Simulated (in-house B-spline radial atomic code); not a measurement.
**Lv⁴⁴⁺: ionisation energy by several methods**

Aim: the ionisation energy of Lv⁴⁴⁺ by several methods, each as the difference of two self-consistent energies (Lv⁴⁴⁺ and the next ion, [Xe] 4f14 5d3).

Program: in-house B-spline radial atomic code version 1. Level of theory: scalar-relativistic (X2C), several functionals, spin-polarised; spherical all-electron atom at the radial basis limit. These are calculated values, not measurements, unless marked.

### 1 The atom as given

* element: livermorium (Z = 116)
* charge: +44
* electrons: 72
* configuration: [Xe] 4f14 5d4
* nucleus: Fermi, rms radius 6.123 fm

Outer shells as boxes (Hund's rule):

[Xe] 4f14 5d4
```
[Xe] core
4f [↑↓][↑↓][↑↓][↑↓][↑↓][↑↓][↑↓]
5d [↑ ][↑ ][↑ ][↑ ][  ]
```

Where spins are not typed, each open shell is filled with up spins first.

The configuration is taken from the isoelectronic series, and need not be the lowest at this charge.

### 2 LDA (PW92)

Settings of the run:

```ini
Z = 116
electrons = 72.0
configuration = [Xe] 4f14 5d4
hamiltonian = x2c
method = lda,pw
spin_polarised = True
nucleus = fermi
rms_radius = 6.122588435307758
mass_number = 293
atomic_mass = 293.204583
speed_of_light = 137.035999084
```

On the command line:

```bash
$ python run_scf.py task.json out
```

One command runs all members of the session, one after another, from task.json.

Results of the run (chosen fields of its result record, rounded):

```text
{
  "status": "converged",
  "scf [iteration, energy, orbital gradient]": [
    [1, -50439.7964049, 11.4],
    [2, -50707.80211, 3.91],
    [3, -50746.0547142, 1.32],
    [4, -50750.2450117, 0.432],
    [5, -50750.6318946, 0.15],
    [6, -50750.7036205, 0.00443],
    [7, -50750.7036434, 2.32e-05],
    [8, -50750.7036434, 1.65e-06],
    [9, -50750.7036434, 3.63e-08]
  ],
  "energy [hartree]": {"total": -50750.7036434, "kinetic": 76012.6699557, "nuclear": -139534.346043, "coulomb": 13445.8789367, "xc": -674.906492991},
  "orbitals [hartree, bohr; first row names the columns]": [
    ["name", "occ", "eps", "<r>", "<r^2>", "<1/r>", "r_max"],
    ["1s up", 1.0, -7787.5099, 0.0080711, 0.000101, 262.32, 0.0036007],
    ["1s down", 1.0, -7787.5077, 0.0080711, 0.000101, 262.32, 0.0036007],
    ["2s up", 1.0, -1659.7761, 0.037131, 0.0017144, 66.614, 0.031605],
    ["2s down", 1.0, -1659.7003, 0.03713, 0.0017143, 66.617, 0.031604],
    ["2p up", 3.0, -1253.5193, 0.038317, 0.0018314, 34.773, 0.02896],
    ["2p down", 3.0, -1253.4462, 0.038316, 0.0018313, 34.774, 0.028959],
    ["3s up", 1.0, -491.40183, 0.099865, 0.011607, 21.907, 0.093239],
    ["3s down", 1.0, -491.35525, 0.099865, 0.011607, 21.906, 0.093242],
    ["3p up", 3.0, -383.21219, 0.10954, 0.014077, 13.694, 0.10165],
    ["3p down", 3.0, -383.16575, 0.10954, 0.014076, 13.694, 0.10166],
    ["3d up", 5.0, -313.419, 0.10324, 0.01245, 11.603, 0.085344],
    ["3d down", 5.0, -313.35429, 0.10324, 0.01245, 11.603, 0.085353],
    ["4s up", 1.0, -182.4027, 0.21332, 0.051648, 8.9913, 0.20657],
    ["4s down", 1.0, -182.32699, 0.21332, 0.051645, 8.9901, 0.20658],
    ["4p up", 3.0, -146.83329, 0.23939, 0.06529, 6.2479, 0.23145],
    ["4p down", 3.0, -146.759, 0.23933, 0.065252, 6.2485, 0.23147],
    ["4d up", 5.0, -120.58689, 0.24888, 0.071184, 5.3786, 0.23611],
    ["4d down", 5.0, -120.50041, 0.24875, 0.071103, 5.3804, 0.23613],
    ["5s up", 1.0, -86.57113, 0.40353, 0.1821, 4.258, 0.40156],
    ["5s down", 1.0, -86.309207, 0.40289, 0.18158, 4.2708, 0.401],
    ["5p up", 3.0, -73.301599, 0.4524, 0.22934, 3.2249, 0.45245],
    ["5p down", 3.0, -72.992157, 0.45194, 0.22895, 3.2305, 0.45185],
    ["4f up", 7.0, -98.8545, 0.23359, 0.062469, 4.9801, 0.19659],
    ["4f down", 7.0, -98.772371, 0.23342, 0.062362, 4.9825, 0.19658],
    ["5d up", 4.0, -62.542681, 0.48675, 0.26703, 2.8239, 0.48653]
  ],
  "sum_r [bohr^k]": {"-1": 1326.71, "1": 15.2961, "2": 5.13361},
  "radius_at_0.001 [bohr]": 1.15,
  "radius_enclosing_fraction [bohr]": {"0.5": 0.182, "0.9": 0.4493, "0.99": 0.691},
  "slater [hartree]": {
    "F0(5p up,5p up)": 1.9788,
    "F2(5p up,5p up)": 1.051,
    "F0(5p up,5p down)": 1.9798,
    "F2(5p up,5p down)": 1.051,
    "F0(5p up,5d up)": 1.9031,
    "F2(5p up,5d up)": 0.99391,
    "G1(5p up,5d up)": 1.2524,
    "G3(5p up,5d up)": 0.79909,
    "F0(5p down,5p down)": 1.9808,
    "F2(5p down,5p down)": 1.0511,
    "F0(5p down,5d up)": 1.9039,
    "F2(5p down,5d up)": 0.99372,
    "F0(5d up,5d up)": 1.8391,
    "F2(5d up,5d up)": 0.96223,
    "F4(5d up,5d up)": 0.66823
  },
  "ionisation_energy [hartree]": 63.3966211
}
```

Wall time 0.3 s (1 thread, shared host).

The run also solves the next ion with the same method; the record keeps the difference, ionisation_energy. radius_at_0.001 is where the density falls to 0.001 electrons per bohr³.

Radial density 4πr²n(r) and radial functions P(r) = rR(r):

```tsv
r (bohr)	4πr²n	5p down	5d up
0.00100	146.1	0.0321	0.0002
0.00148	180.4	0.0519	0.0004
0.00220	209.8	0.0847	0.0012
0.00325	223.7	0.1367	0.0030
0.00480	213.5	0.2175	0.0078
0.00710	181.3	0.3353	0.0199
0.0105	155.2	0.4852	0.0496
0.0155	176.9	0.6235	0.1175
0.0230	235.9	0.6358	0.2596
0.0340	235.9	0.3429	0.4980
0.0503	188.8	-0.3062	0.7649
0.0744	233.2	-0.8358	0.7607
0.110	207.0	-0.3305	0.0842
0.163	166.0	0.9544	-0.9387
0.241	165.6	0.6890	-0.7523
0.356	70.27	-1.3066	0.9804
0.527	34.17	-1.6438	1.6936
0.779	3.128	-0.4608	0.6540
1.15	0.01669	-0.0259	0.0560
1.70	1.595e-06	-0.0001	0.0006
```

On the record's full grid the radial density has clear maxima near r = 0.0032, 0.028, 0.090, 0.20 bohr.

### 3 AM05

Changes to the settings of step 2:

```diff
@@ -4,3 +4,3 @@
 hamiltonian = x2c
-method = lda,pw
+method = am05
 spin_polarised = True
```

Main fields:

```text
{
  "status": "converged",
  "scf [iteration, energy, orbital gradient]": [
    [1, -50444.0595048, 11.4],
    [2, -50712.2205346, 3.89],
    [3, -50750.3068456, 1.32],
    [4, -50754.4882096, 0.432],
    [5, -50754.8760056, 0.149],
    [6, -50754.9474345, 0.00439],
    [7, -50754.9474573, 2.78e-05],
    [8, -50754.9474573, 1.79e-06],
    [9, -50754.9474573, 5.09e-08]
  ],
  "energy [hartree]": {"total": -50754.9474573, "kinetic": 76038.1740392, "nuclear": -139560.08979, "coulomb": 13446.1767499, "xc": -679.20845666},
  "orbitals [hartree, bohr; first row names the columns]": [
    ["name", "occ", "eps", "<r>"],
    ["1s up", 1.0, -7788.153, 0.0080693],
    ["1s down", 1.0, -7788.1513, 0.0080692],
    ["2s up", 1.0, -1660.0016, 0.037125],
    ["2s down", 1.0, -1659.9255, 0.037124],
    ["2p up", 3.0, -1253.4299, 0.038319],
    ["2p down", 3.0, -1253.3565, 0.038318],
    ["3s up", 1.0, -491.45994, 0.099853],
    ["3s down", 1.0, -491.4142, 0.099853],
    ["3p up", 3.0, -383.18548, 0.10955],
    ["3p down", 3.0, -383.13979, 0.10954],
    ["3d up", 5.0, -313.40082, 0.10324],
    ["3d down", 5.0, -313.33534, 0.10324],
    ["4s up", 1.0, -182.41984, 0.2133],
    ["4s down", 1.0, -182.34682, 0.21331],
    ["4p up", 3.0, -146.82499, 0.23938],
    ["4p down", 3.0, -146.75612, 0.23933],
    ["4d up", 5.0, -120.57829, 0.24887],
    ["4d down", 5.0, -120.49695, 0.24875],
    ["5s up", 1.0, -86.573345, 0.40359],
    ["5s down", 1.0, -86.300978, 0.40282],
    ["5p up", 3.0, -73.304518, 0.45239],
    ["5p down", 3.0, -72.973251, 0.45179],
    ["4f up", 7.0, -98.845286, 0.23359],
    ["4f down", 7.0, -98.766564, 0.23342],
    ["5d up", 4.0, -62.544608, 0.48659]
  ],
  "sum_r [bohr^k]": {"-1": 1327.036, "1": 15.29486, "2": 5.132086},
  "ionisation_energy [hartree]": 63.3975182
}
```

Run time: 0.33 s. Hardware: 1 thread, shared host.

### 4 PBE

Changes to the settings of step 3:

```diff
@@ -4,3 +4,3 @@
 hamiltonian = x2c
-method = am05
+method = pbe,pbe
 spin_polarised = True
```

Main fields:

```text
{
  "status": "converged",
  "scf [iteration, energy, orbital gradient]": [
    [1, -50472.2137671, 11.4],
    [2, -50740.8639478, 3.84],
    [3, -50778.5654062, 1.3],
    [4, -50782.7214437, 0.424],
    [5, -50783.1095194, 0.147],
    [6, -50783.1802784, 0.00422],
    [7, -50783.1803007, 2.43e-05],
    [8, -50783.1803007, 1.99e-06],
    [9, -50783.1803007, 5.43e-08]
  ],
  "energy [hartree]": {"total": -50783.1803008, "kinetic": 76140.0345238, "nuclear": -139663.870569, "coulomb": 13448.4202819, "xc": -707.764537621},
  "orbitals [hartree, bohr; first row names the columns]": [
    ["name", "occ", "eps", "<r>"],
    ["1s up", 1.0, -7795.3103, 0.0080608],
    ["1s down", 1.0, -7795.31, 0.0080608],
    ["2s up", 1.0, -1661.4276, 0.037095],
    ["2s down", 1.0, -1661.3512, 0.037094],
    ["2p up", 3.0, -1253.7152, 0.038309],
    ["2p down", 3.0, -1253.6415, 0.038308],
    ["3s up", 1.0, -491.844, 0.099783],
    ["3s down", 1.0, -491.80543, 0.099783],
    ["3p up", 3.0, -383.26631, 0.10951],
    ["3p down", 3.0, -383.22807, 0.10951],
    ["3d up", 5.0, -313.4026, 0.10323],
    ["3d down", 5.0, -313.33992, 0.10323],
    ["4s up", 1.0, -182.56591, 0.21319],
    ["4s down", 1.0, -182.49151, 0.21321],
    ["4p up", 3.0, -146.88823, 0.23926],
    ["4p down", 3.0, -146.8236, 0.23922],
    ["4d up", 5.0, -120.59803, 0.24879],
    ["4d down", 5.0, -120.52019, 0.24868],
    ["5s up", 1.0, -86.587175, 0.40361],
    ["5s down", 1.0, -86.296908, 0.40279],
    ["5p up", 3.0, -73.315461, 0.45243],
    ["5p down", 3.0, -72.961085, 0.45195],
    ["4f up", 7.0, -98.840285, 0.23358],
    ["4f down", 7.0, -98.764195, 0.23341],
    ["5d up", 4.0, -62.54689, 0.48677]
  ],
  "sum_r [bohr^k]": {"-1": 1328.232, "1": 15.29385, "2": 5.132063},
  "ionisation_energy [hartree]": 63.397098
}
```

It took 0.28 s on 1 thread, shared host.

### 5 The ladder

| method | rung | total energy (hartree) | ΔSCF (eV) | −ε highest (eV) |
| --- | --- | --- | --- | --- |
| LDA (PW92) | LDA | -50750.7036 | 1725.11 | 1701.87 (5d up) |
| AM05 | GGA | -50754.9475 | 1725.13 | 1701.93 (5d up) |
| PBE | GGA | -50783.1803 | 1725.12 | 1701.99 (5d up) |

What this shows: For the ionisation energy the methods span 0.02 eV, from LDA (PW92) (1725.11 eV) to AM05 (1725.13 eV), which is 0.0014 % of the mean. No tabulated value is at hand. Relativistic terms that a run leaves out are large in so heavy an atom.

Members of this set that are not shown: 4 used exact exchange with fractional occupations of an open shell, which is unsound here.

What each method cost (CPU seconds, one thread, shared host; runs marked * also made radial tables):

| method | CPU time |
| --- | --- |
| PBE | 0.28 s |
| LDA (PW92)* | 0.3 s |
| AM05* | 0.33 s |
